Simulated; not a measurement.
# Lu2AsN: the cost of one run

Method: plane waves, PAW.

2 further runs of the same task are left out: 2 that didn't finish. Runs told in other sessions of the task aren't counted.

## Step 1: The system as given

The structure is trigonal, space group R-3m (No. 166). The conventional cell has a = 3.622 Å, b = 3.622 Å, c = 18.525 Å, α = 90.00°, β = 90.00°, γ = 120.00°. N (site symmetry -3m) is surrounded by 6 Lu at 2.46 Å. As (site symmetry -3m) is surrounded by 6 Lu at 2.75 Å. Lu (site symmetry 3m) is surrounded by 3 N at 2.46 Å and 3 As at 2.75 Å.

As a file:

```cif
data_structure
_symmetry_space_group_name_H-M 'R-3m:H'
_symmetry_Int_Tables_number 166
_cell_length_a 3.6217
_cell_length_b 3.6217
_cell_length_c 18.5250
_cell_angle_alpha 90.000
_cell_angle_beta 90.000
_cell_angle_gamma 120.000
_cell_volume 210.43
loop_
_atom_site_label
_atom_site_type_symbol
_atom_site_symmetry_multiplicity
_atom_site_Wyckoff_symbol
_atom_site_fract_x
_atom_site_fract_y
_atom_site_fract_z
_atom_site_occupancy
N1 N 3 a 0.00000 0.00000 0.00000 1
As1 As 3 b 0.66667 0.33333 0.83333 1
Lu1 Lu 6 c 0.33333 0.66667 0.92983 1
```

Cell and atoms come from an earlier r2SCAN relaxation. No run includes spin-orbit coupling, which matters for Lu.

## Step 2: PBE, anion s p, 6×6×6

File input.yaml:

```yaml
crystal:
  lattice:
    - [1.8108393494, 1.0454885857, 6.1749942981]
    - [-1.8108393494, 1.0454885857, 6.1749942981]
    - [0.0, -2.0909771718, 6.174994298]
  atoms:
    - { symbol: "N", position: [1.0, 0.0, 0.0] }
    - { symbol: As, position: [0.5, 0.5, 0.5] }
    - { symbol: Lu, position: [0.2631637544, 0.2631637544, 0.2631637544] }
    - { symbol: Lu, position: [0.7368362456, 0.7368362456, 0.7368362456] }
kpoints:
  mp_grid: { grid: [6, 6, 6] }
  band_path:
    path:
      - [[0.0, 0.0, 0.0], [0.5, 0.5, 0.5], [0.8142227382531, 0.1857772617469, 0.5]]
      - [[0.5, -0.1857772617469, 0.1857772617469], [0.5, -1.217862995352e-16, 1.017855618988e-17], [0.0, 0.0, 0.0], [0.3428886308734, -0.3428886308734, 5.989918322247e-18]]
      - [[0.6571113691266, -1.797891772899e-16, 0.3428886308734], [0.5, -7.065707966312e-17, 0.5], [0.0, 0.0, 0.0]]
    npoints: 10
hamiltonian:
  xc: pbe
scf:
  occupations: { method: fermi_dirac, width: 0.02 }
  n_extra_bands: 6
output:
  forces: false
  stress: false
  eigenvalues: true
  wannier:
    kmesh: [6, 6, 6]
    projections:
      - { species: "N", l: s, shell: 2 }
      - { species: "N", l: p, shell: 2 }
      - { species: As, l: s, shell: 4 }
      - { species: As, l: p, shell: 4 }
    minimise: true
    write_hr: true
    conv_tol: 1.0e-08
    max_iter: 3000
  write_density: true
  write_potential: true
  elf: true
  volumetric_format: npy
```

Started as:

```console
$ dft run input.yaml --threads 4 --pin off --max-ram 3686MiB --backend cpu --events-out ev --progress --plain --runs-dir out
```

Q: Estimate wall time and peak memory on 4 threads of Arm Neoverse V2, shared host.

About 9.7 s, with a peak of 0.62 GiB.
